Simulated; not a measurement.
# CH6B2O: two torsions

How does the energy of CH₆B₂O, SMILES BCBO change over two coordinates at once? A grid of runs gives the map.

Program: an electronic-structure code. Level of theory: RKS CAM-B3LYP-D4/def2-SVP. These are calculated values, not measurements.

## Step 1: The system as given

SMILES `BCBO`, 10 atoms, charge 0, spin multiplicity 1.

Atoms are counted from 1 here; the program's logs count them from 0.

Bond lengths: B1–C2 1.552 Å, B1–H5 1.219 Å, B1–H6 1.218 Å, C2–B3 1.592 Å, C2–H7 1.110 Å, C2–H8 1.113 Å, B3–O4 1.361 Å, B3–H9 1.218 Å, O4–H10 0.976 Å. Angles: C2–B1–H5 121.0°, C2–B1–H6 120.7°, H5–B1–H6 118.3°, B1–C2–B3 104.7°, B1–C2–H7 114.4°, B1–C2–H8 110.3°, B3–C2–H7 111.3°, B3–C2–H8 103.7°, H7–C2–H8 111.7°, C2–B3–O4 123.1°, C2–B3–H9 121.9°, O4–B3–H9 115.1°, B3–O4–H10 112.8°.

Coordinates:

```
B    -1.3192    0.6216   -0.0210
C    -0.3771   -0.5875   -0.2617
B     0.9525   -0.2278    0.5368
O     2.0874    0.2120   -0.0711
H    -1.4680    1.4808   -0.8736
H    -1.8787    0.7698    1.0510
H    -0.1624   -0.7967   -1.3300
H    -0.7639   -1.4888    0.2635
H     1.0192   -0.3192    1.7491
H     1.9931    0.2847   -1.0399
```

This geometry comes from a loose relaxation at PBE in a small basis, which is not shown.

## Step 2: Geometry optimisation

input.yaml

```yaml
crystal:
  periodic: [false, false, false]
  atoms:
    - { symbol: B, position_ang: [-1.319168, 0.621611, -0.021019] }
    - { symbol: C, position_ang: [-0.377144, -0.58751, -0.26173] }
    - { symbol: B, position_ang: [0.952517, -0.227808, 0.536787] }
    - { symbol: O, position_ang: [2.087444, 0.212014, -0.071089] }
    - { symbol: H, position_ang: [-1.467954, 1.480754, -0.873597] }
    - { symbol: H, position_ang: [-1.878726, 0.769827, 1.051014] }
    - { symbol: H, position_ang: [-0.162445, -0.796727, -1.33002] }
    - { symbol: H, position_ang: [-0.763864, -1.488808, 0.263513] }
    - { symbol: H, position_ang: [1.019246, -0.319217, 1.749065] }
    - { symbol: H, position_ang: [1.993096, 0.284663, -1.039925] }
basis:
  gaussian: { orbitals: def2-SVP }
hamiltonian:
  xc: { name: CAM-B3LYP }
  dispersion: d4
output:
  forces: true
relax:
  f_tol: 0.003
  max_steps: 120
```

On the command line:

```sh
dft run input.yaml --threads 1 --pin off --max-ram 2560MiB --backend cpu --events-out ev --progress --plain --runs-dir out
```

Standard output:

```text
Warning: RAYON_NUM_THREADS=1 ignored (pool sized by the plan → 1); use --threads N
The last accepted step is kept in <dir> (removed where the run ends without a failure and the disk answers)
Engine: dft, aarch64-unknown-linux-gnu
Functional definition: CAM-B3LYP
  parameter alpha = 0.19
  parameter beta = 0.46
  parameter omega = 0.33/bohr
  parameter ac = 0.81
  exchange = (1 - alpha - beta)*b88_x + beta*b88_x_sr(omega) + alpha*exact_x + beta*exact_x_lr(omega)
  correlation = (1 - ac)*vwn5_c + ac*lyp_c
963 factors; integrals over basis functions are off by at most 4.5e-4 eV
294 factors; integrals over basis functions are off by at most 9.7e-7 eV
mean field evaluation 1: about -4524.3604 eV, gradient 5.0e1 eV
mean field evaluation 2: about -4523.8792 eV, gradient 5.5e1 eV
mean field evaluation 4: about -4529.4560 eV, gradient 2.0e0 eV
mean field evaluation 8: about -4529.4625 eV, gradient 6.6e-2 eV
mean field evaluation 16: about -4529.4625 eV, gradient 1.4e-5 eV
mean field -4529.46246646 eV, -166.4546754626 hartree, gradient 1.4e-5 eV, S^2 0.000000; 0 other end points of the search recorded, 0 dependent functions left out
the calculation of the forces begins
reference -4529.46258229 eV, -166.4546797193 hartree; 15, 15 occupied and 71, 71 virtual orbitals, 963 factors
relax step   1: F+E_penalty+E_count = -4529.58121657 eV  Δ(F+E_penalty+E_count) = +0.000e0 eV  max|allowed force component| = 5.759e-1 eV/Å  Δτ_max = 0.0000 Å  (26 SCF iters, accepted)
these checks for a lower state are left out or cut short: starts, cluster_reference, orbital_swaps, neighbouring_geometries, increment
963 factors; integrals over basis functions are off by at most 4.3e-4 eV
294 factors; integrals over basis functions are off by at most 9.6e-7 eV
mean field -4529.47735003 eV, -166.4552224235 hartree, gradient 4.7e-5 eV, S^2 0.000000; 0 other end points of the search recorded, 0 dependent functions left out
the calculation of the forces begins
reference -4529.47746564 eV, -166.4552266724 hartree; 15, 15 occupied and 71, 71 virtual orbitals, 963 factors
relax step   2: F+E_penalty+E_count = -4529.59610128 eV  Δ(F+E_penalty+E_count) = -1.488e-2 eV  max|allowed force component| = 2.424e-1 eV/Å  Δτ_max = 0.0189 Å  (26 SCF iters, accepted)
these checks for a lower state are left out or cut short: starts, cluster_reference, orbital_swaps, neighbouring_geometries, increment
963 factors; integrals over basis functions are off by at most 4.3e-4 eV
294 factors; integrals over basis functions are off by at most 9.6e-7 eV
mean field -4529.47881790 eV, -166.4552763668 hartree, gradient 4.7e-5 eV, S^2 0.000000; 0 other end points of the search recorded, 0 dependent functions left out
the calculation of the forces begins
reference -4529.47893344 eV, -166.4552806130 hartree; 15, 15 occupied and 71, 71 virtual orbitals, 963 factors
relax step   3: F+E_penalty+E_count = -4529.59745245 eV  Δ(F+E_penalty+E_count) = -1.351e-3 eV  max|allowed force component| = 1.127e-1 eV/Å  Δτ_max = 0.0222 Å  (26 SCF iters, accepted)
these checks for a lower state are left out or cut short: starts, cluster_reference, orbital_swaps, neighbouring_geometries, increment
963 factors; integrals over basis functions are off by at most 4.3e-4 eV
294 factors; integrals over basis functions are off by at most 9.6e-7 eV
mean field -4529.47964891 eV, -166.4553069059 hartree, gradient 4.7e-5 eV, S^2 0.000000; 0 other end points of the search recorded, 0 dependent functions left out
the calculation of the forces begins
reference -4529.47976458 eV, -166.4553111565 hartree; 15, 15 occupied and 71, 71 virtual orbitals, 963 factors
relax step   4: F+E_penalty+E_count = -4529.59807405 eV  Δ(F+E_penalty+E_count) = -6.216e-4 eV  max|allowed force component| = 1.425e-1 eV/Å  Δτ_max = 0.0414 Å  (26 SCF iters, accepted)
these checks for a lower state are left out or cut short: starts, cluster_reference, orbital_swaps, neighbouring_geometries, increment
963 factors; integrals over basis functions are off by at most 4.4e-4 eV
294 factors; integrals over basis functions are off by at most 9.6e-7 eV
mean field evaluation 32: about -4529.4824 eV, gradient 4.1e-1 eV
mean field -4529.48060460 eV, -166.4553420268 hartree, gradient 1.6e-5 eV, S^2 0.000000; 0 other end points of the search recorded, 0 dependent functions left out
the calculation of the forces begins
reference -4529.48072028 eV, -166.4553462780 hartree; 15, 15 occupied and 71, 71 virtual orbitals, 963 factors
relax step   5: F+E_penalty+E_count = -4529.59898942 eV  Δ(F+E_penalty+E_count) = -9.154e-4 eV  max|allowed force component| = 6.173e-2 eV/Å  Δτ_max = 0.0093 Å  (24 SCF iters, accepted)
these checks for a lower state are left out or cut short: starts, cluster_reference, orbital_swaps, neighbouring_geometries, increment
963 factors; integrals over basis functions are off by at most 4.4e-4 eV
294 factors; integrals over basis functions are off by at most 9.6e-7 eV
mean field -4529.48092290 eV, -166.4553537241 hartree, gradient 4.7e-5 eV, S^2 0.000000; 0 other end points of the search recorded, 0 dependent functions left out
the calculation of the forces begins
reference -4529.48103860 eV, -166.4553579759 hartree; 15, 15 occupied and 71, 71 virtual orbitals, 963 factors
relax step   6: F+E_penalty+E_count = -4529.59922517 eV  Δ(F+E_penalty+E_count) = -2.357e-4 eV  max|allowed force component| = 8.005e-2 eV/Å  Δτ_max = 0.0286 Å  (26 SCF iters, accepted)
these checks for a lower state are left out or cut short: starts, cluster_reference, orbital_swaps, neighbouring_geometries, increment
963 factors; integrals over basis functions are off by at most 4.5e-4 eV
294 factors; integrals over basis functions are off by at most 9.6e-7 eV
mean field -4529.48138391 eV, -166.4553706659 hartree, gradient 5.6e-5 eV, S^2 0.000000; 0 other end points of the search recorded, 0 dependent functions left out
the calculation of the forces begins
reference -4529.48149974 eV, -166.4553749228 hartree; 15, 15 occupied and 71, 71 virtual orbitals, 963 factors
relax step   7: F+E_penalty+E_count = -4529.59946056 eV  Δ(F+E_penalty+E_count) = -2.354e-4 eV  max|allowed force component| = 6.705e-2 eV/Å  Δτ_max = 0.0492 Å  (26 SCF iters, accepted)
these checks for a lower state are left out or cut short: starts, cluster_reference, orbital_swaps, neighbouring_geometries, increment
963 factors; integrals over basis functions are off by at most 4.5e-4 eV
294 factors; integrals over basis functions are off by at most 9.7e-7 eV
mean field -4529.48179431 eV, -166.4553857479 hartree, gradient 1.7e-5 eV, S^2 0.000000; 0 other end points of the search recorded, 0 dependent functions left out
the calculation of the forces begins
reference -4529.48191017 eV, -166.4553900055 hartree; 15, 15 occupied and 71, 71 virtual orbitals, 963 factors
relax step   8: F+E_penalty+E_count = -4529.59983030 eV  Δ(F+E_penalty+E_count) = -3.697e-4 eV  max|allowed force component| = 2.080e-2 eV/Å  Δτ_max = 0.0076 Å  (24 SCF iters, accepted)
these checks for a lower state are left out or cut short: starts, cluster_reference, orbital_swaps, neighbouring_geometries, increment
963 factors; integrals over basis functions are off by at most 4.5e-4 eV
294 factors; integrals over basis functions are off by at most 9.6e-7 eV
mean field -4529.48188752 eV, -166.4553891732 hartree, gradient 9.0e-6 eV, S^2 0.000000; 0 other end points of the search recorded, 0 dependent functions left out
the calculation of the forces begins
reference -4529.48200337 eV, -166.4553934305 hartree; 15, 15 occupied and 71, 71 virtual orbitals, 963 factors
relax step   9: F+E_penalty+E_count = -4529.59989469 eV  Δ(F+E_penalty+E_count) = -6.439e-5 eV  max|allowed force component| = 5.835e-3 eV/Å  Δτ_max = 0.0092 Å  (24 SCF iters, accepted)
these checks for a lower state are left out or cut short: starts, cluster_reference, orbital_swaps, neighbouring_geometries, increment
963 factors; integrals over basis functions are off by at most 4.5e-4 eV
294 factors; integrals over basis functions are off by at most 9.6e-7 eV
mean field evaluation 64: about -4529.4820 eV, gradient 4.8e-5 eV
mean field -4529.48197134 eV, -166.4553922536 hartree, gradient 4.8e-5 eV, S^2 0.000000; 0 other end points of the search recorded, 0 dependent functions left out
the calculation of the forces begins
reference -4529.48208721 eV, -166.4553965119 hartree; 15, 15 occupied and 71, 71 virtual orbitals, 963 factors
relax step  10: F+E_penalty+E_count = -4529.59992347 eV  Δ(F+E_penalty+E_count) = -2.879e-5 eV  max|allowed force component| = 7.698e-3 eV/Å  Δτ_max = 0.0128 Å  (26 SCF iters, accepted)
these checks for a lower state are left out or cut short: starts, cluster_reference, orbital_swaps, neighbouring_geometries, increment
963 factors; integrals over basis functions are off by at most 4.5e-4 eV
294 factors; integrals over basis functions are off by at most 9.6e-7 eV
mean field -4529.48199108 eV, -166.4553929789 hartree, gradient 9.5e-6 eV, S^2 0.000000; 0 other end points of the search recorded, 0 dependent functions left out
the calculation of the forces begins
reference -4529.48210696 eV, -166.4553972375 hartree; 15, 15 occupied and 71, 71 virtual orbitals, 963 factors
relax step  11: F+E_penalty+E_count = -4529.59991909 eV  Δ(F+E_penalty+E_count) = +4.381e-6 eV  max|allowed force component| = 1.466e-2 eV/Å  Δτ_max = 0.0048 Å  (23 SCF iters, rejected (line search))
these checks for a lower state are left out or cut short: starts, cluster_reference, orbital_swaps, neighbouring_geometries, increment
963 factors; integrals over basis functions are off by at most 4.5e-4 eV
294 factors; integrals over basis functions are off by at most 9.6e-7 eV
mean field -4529.48198992 eV, -166.4553929364 hartree, gradient 8.5e-5 eV, S^2 0.000000; 0 other end points of the search recorded, 0 dependent functions left out
the calculation of the forces begins
reference -4529.48210580 eV, -166.4553971949 hartree; 15, 15 occupied and 71, 71 virtual orbitals, 963 factors
relax step  12: F+E_penalty+E_count = -4529.59992964 eV  Δ(F+E_penalty+E_count) = -6.163e-6 eV  max|allowed force component| = 1.993e-3 eV/Å  Δτ_max = 0.0024 Å  (20 SCF iters, accepted)
963 factors; integrals over basis functions are off by at most 4.5e-4 eV
294 factors; integrals over basis functions are off by at most 9.6e-7 eV
mean field -4529.48198992 eV, -166.4553929364 hartree, gradient 8.5e-5 eV, S^2 0.000000; 1 other end points of the search recorded, 0 dependent functions left out
the calculation of the forces begins
reference -4529.48210580 eV, -166.4553971949 hartree; 15, 15 occupied and 71, 71 virtual orbitals, 963 factors
Total energy: -4529.60004552 eV, -166.4597313995 hartree
Atom 0 at    -1.362740     0.615968    -0.002688 Å, force    -0.001078     0.001191     0.000158 eV/Å
Atom 1 at    -0.355092    -0.526335    -0.274306 Å, force     0.001993    -0.001060    -0.000252 eV/Å
Atom 2 at     0.965266    -0.199169     0.530572 Å, force    -0.001788    -0.000159    -0.000490 eV/Å
Atom 3 at     2.131164     0.120560    -0.065486 Å, force     0.000918     0.000045     0.000306 eV/Å
Atom 4 at    -1.599313     1.457310    -0.837299 Å, force    -0.000273    -0.000419     0.000251 eV/Å
Atom 5 at    -1.899056     0.714309     1.074622 Å, force     0.000470    -0.000174    -0.000130 eV/Å
Atom 6 at    -0.150671    -0.702291    -1.341890 Å, force     0.000045    -0.000337     0.001074 eV/Å
Atom 7 at    -0.723814    -1.448701     0.211503 Å, force    -0.000422     0.000912    -0.000600 eV/Å
Atom 8 at     0.990095    -0.219499     1.737657 Å, force     0.000183    -0.000121     0.000102 eV/Å
Atom 9 at     2.087162     0.136646    -1.029686 Å, force    -0.000049     0.000122    -0.000421 eV/Å
Dipole moment:    -0.001954    -0.149350    -0.373365 e Å
```

It took 44 s on 1 thread of Arm Neoverse V1, shared host; peak memory 0.18 GiB.

Step by step:

```
step  energy from step 1 (eV)  largest force component (eV/Å)
   1                   0.0000                          0.5759
   2                  -0.0149                          0.2424
   3                  -0.0162                          0.1127
   4                  -0.0169                          0.1425
   5                  -0.0178                          0.0617
   6                  -0.0180                          0.0801
   7                  -0.0182                          0.0670
   8                  -0.0186                          0.0208
   9                  -0.0187                          0.0058
  10                  -0.0187                          0.0077
  11                  -0.0187                          0.0147
  12                  -0.0187                          0.0020
```

Distances of close pairs at the start and the end, largest changes first:

```
  bond  before (Å)  after (Å)  change (Å)
 B3–O4       1.361      1.348      -0.013
 C2–B3       1.592      1.581      -0.012
 B1–H5       1.219      1.208      -0.011
 B1–H6       1.218      1.207      -0.011
O4–H10       0.976      0.965      -0.011
 B3–H9       1.218      1.208      -0.010
 C2–H7       1.110      1.101      -0.008
 C2–H8       1.113      1.106      -0.007
```

## Step 3: Plan of the scan

First coordinate, dihedral B1–C2–B3–O4: 15 values from −180 to 156 °, periodic. Second coordinate, dihedral H5–B1–C2–B3: 15 values from −180 to 156 °, periodic.

Nothing else is relaxed (all other coordinates rigid). Energies count from the relaxed molecule at the same level. Points are written as (first, second).

Of the runs on the grid, 3 are shown in the steps below; the others differ only in the two coordinates.

## Step 4: The run at (−132°, 12°)

input.yaml

```yaml
crystal:
  periodic: [false, false, false]
  atoms:
    - { symbol: B, position_ang: [-1.36274, 0.615968, -0.002688] }
    - { symbol: C, position_ang: [-0.355092, -0.526335, -0.274306] }
    - { symbol: B, position_ang: [0.434352, -0.162241, -1.594316] }
    - { symbol: O, position_ang: [0.620684, -1.033994, -2.605334] }
    - { symbol: H, position_ang: [-1.599313, 1.45731, -0.837299] }
    - { symbol: H, position_ang: [-1.899056, 0.714309, 1.074622] }
    - { symbol: H, position_ang: [-0.812774, -1.526077, -0.333685] }
    - { symbol: H, position_ang: [0.430193, -0.500219, 0.50375] }
    - { symbol: H, position_ang: [0.913852, 0.933351, -1.761171] }
    - { symbol: H, position_ang: [0.224376, -1.901046, -2.453556] }
basis:
  gaussian: { orbitals: def2-SVP }
hamiltonian:
  xc: { name: CAM-B3LYP }
  dispersion: d4
output:
  forces: true
```

On the command line:

```sh
dft run input.yaml --threads 1 --pin off --max-ram 2560MiB --backend cpu --events-out ev --progress --plain --runs-dir out
```

Standard output:

```text
Warning: RAYON_NUM_THREADS=1 ignored (pool sized by the plan → 1); use --threads N
[... 8 set-up lines as earlier in the session ...]
873 factors; integrals over basis functions are off by at most 1.3e-3 eV
272 factors; integrals over basis functions are off by at most 1.6e-5 eV
mean field evaluation 1: about -4523.8674 eV, gradient 5.1e1 eV
mean field evaluation 2: about -4523.7143 eV, gradient 5.4e1 eV
mean field evaluation 4: about -4529.1732 eV, gradient 1.9e0 eV
mean field evaluation 8: about -4529.1812 eV, gradient 6.5e-2 eV
mean field -4529.18122647 eV, -166.4443400835 hartree, gradient 7.2e-5 eV, S^2 0.000000; 0 other end points of the search recorded, 0 dependent functions left out
the calculation of the forces begins
reference -4529.18134424 eV, -166.4443444114 hartree; 15, 15 occupied and 71, 71 virtual orbitals, 873 factors
Total energy: -4529.29854069 eV, -166.4486513016 hartree
Atom 0 at    -1.362740     0.615968    -0.002688 Å, force    -0.384279     0.239560     0.522954 eV/Å
Atom 1 at    -0.355092    -0.526335    -0.274306 Å, force     1.016847     0.434300    -1.210578 eV/Å
Atom 2 at     0.434352    -0.162241    -1.594316 Å, force    -0.164247    -0.460226     0.107881 eV/Å
Atom 3 at     0.620684    -1.033994    -2.605334 Å, force     0.049395    -0.000268    -0.265915 eV/Å
Atom 4 at    -1.599313     1.457310    -0.837299 Å, force    -0.097462     0.008097     0.012918 eV/Å
Atom 5 at    -1.899056     0.714309     1.074622 Å, force    -0.153024     0.043003     0.003706 eV/Å
Atom 6 at    -0.812774    -1.526077    -0.333685 Å, force    -0.060412    -0.096524     0.389453 eV/Å
Atom 7 at     0.430193    -0.500219     0.503750 Å, force    -0.307269    -0.235556     0.409257 eV/Å
Atom 8 at     0.913852     0.933351    -1.761171 Å, force     0.081217     0.029784     0.014419 eV/Å
Atom 9 at     0.224376    -1.901046    -2.453556 Å, force     0.019235     0.037830     0.015904 eV/Å
Dipole moment:    -0.101271    -0.404891     0.138744 e Å
```

Run time: 2.9 s. Hardware: 1 thread of Arm Neoverse V1, shared host; peak memory 0.16 GiB.

On the map this point reads 2432 cm⁻¹.

## Step 5: Point (−108°, 108°)

input.yaml

```yaml
crystal:
  periodic: [false, false, false]
  atoms:
    - { symbol: B, position_ang: [-1.36274, 0.615968, -0.002688] }
    - { symbol: C, position_ang: [-0.355092, -0.526335, -0.274306] }
    - { symbol: B, position_ang: [0.938305, -0.236281, 0.586628] }
    - { symbol: O, position_ang: [2.105557, 0.16973, 0.04857] }
    - { symbol: H, position_ang: [-1.599313, 1.45731, -0.837299] }
    - { symbol: H, position_ang: [-1.899056, 0.714309, 1.074622] }
    - { symbol: H, position_ang: [-0.114177, -0.670786, -1.339002] }
    - { symbol: H, position_ang: [-0.748137, -1.460032, 0.168922] }
    - { symbol: H, position_ang: [0.939624, -0.365908, 1.78716] }
    - { symbol: H, position_ang: [2.080354, 0.272429, -0.910958] }
basis:
  gaussian: { orbitals: def2-SVP }
hamiltonian:
  xc: { name: CAM-B3LYP }
  dispersion: d4
output:
  forces: true
```

On the command line:

```sh
dft run input.yaml --threads 1 --pin off --max-ram 2560MiB --backend cpu --events-out ev --progress --plain --runs-dir out
```

Standard output:

```text
Warning: RAYON_NUM_THREADS=1 ignored (pool sized by the plan → 1); use --threads N
[... 8 set-up lines as earlier in the session ...]
873 factors; integrals over basis functions are off by at most 1.3e-3 eV
272 factors; integrals over basis functions are off by at most 1.7e-5 eV
mean field evaluation 1: about -4524.3089 eV, gradient 5.0e1 eV
mean field evaluation 2: about -4523.9808 eV, gradient 5.4e1 eV
mean field evaluation 4: about -4529.4722 eV, gradient 1.9e0 eV
mean field evaluation 8: about -4529.4804 eV, gradient 6.4e-2 eV
mean field -4529.48036436 eV, -166.4553331981 hartree, gradient 5.9e-5 eV, S^2 0.000000; 0 other end points of the search recorded, 0 dependent functions left out
the calculation of the forces begins
reference -4529.48048087 eV, -166.4553374797 hartree; 15, 15 occupied and 71, 71 virtual orbitals, 873 factors
Total energy: -4529.59861832 eV, -166.4596789509 hartree
Atom 0 at    -1.362740     0.615968    -0.002688 Å, force     0.001769    -0.002075     0.002701 eV/Å
Atom 1 at    -0.355092    -0.526335    -0.274306 Å, force     0.032077    -0.011860     0.000144 eV/Å
Atom 2 at     0.938305    -0.236281     0.586628 Å, force     0.000451    -0.003796     0.005889 eV/Å
Atom 3 at     2.105557     0.169730     0.048570 Å, force     0.001412     0.001943    -0.006047 eV/Å
Atom 4 at    -1.599313     1.457310    -0.837299 Å, force     0.005110     0.005647     0.007148 eV/Å
Atom 5 at    -1.899056     0.714309     1.074622 Å, force    -0.011269    -0.010592    -0.002254 eV/Å
Atom 6 at    -0.114177    -0.670786    -1.339002 Å, force    -0.015776    -0.000613    -0.000030 eV/Å
Atom 7 at    -0.748137    -1.460032     0.168922 Å, force    -0.012592     0.011307    -0.005544 eV/Å
Atom 8 at     0.939624    -0.365908     1.787160 Å, force    -0.005161     0.013568     0.000532 eV/Å
Atom 9 at     2.080354     0.272429    -0.910958 Å, force     0.003979    -0.003528    -0.002541 eV/Å
Dipole moment:     0.004317    -0.118997    -0.376409 e Å
```

It took 2.9 s on 1 thread of Arm Neoverse V1, shared host; peak memory 0.16 GiB.

That is 12 cm⁻¹ from the zero.

(Part 1 of 2 ends here.)
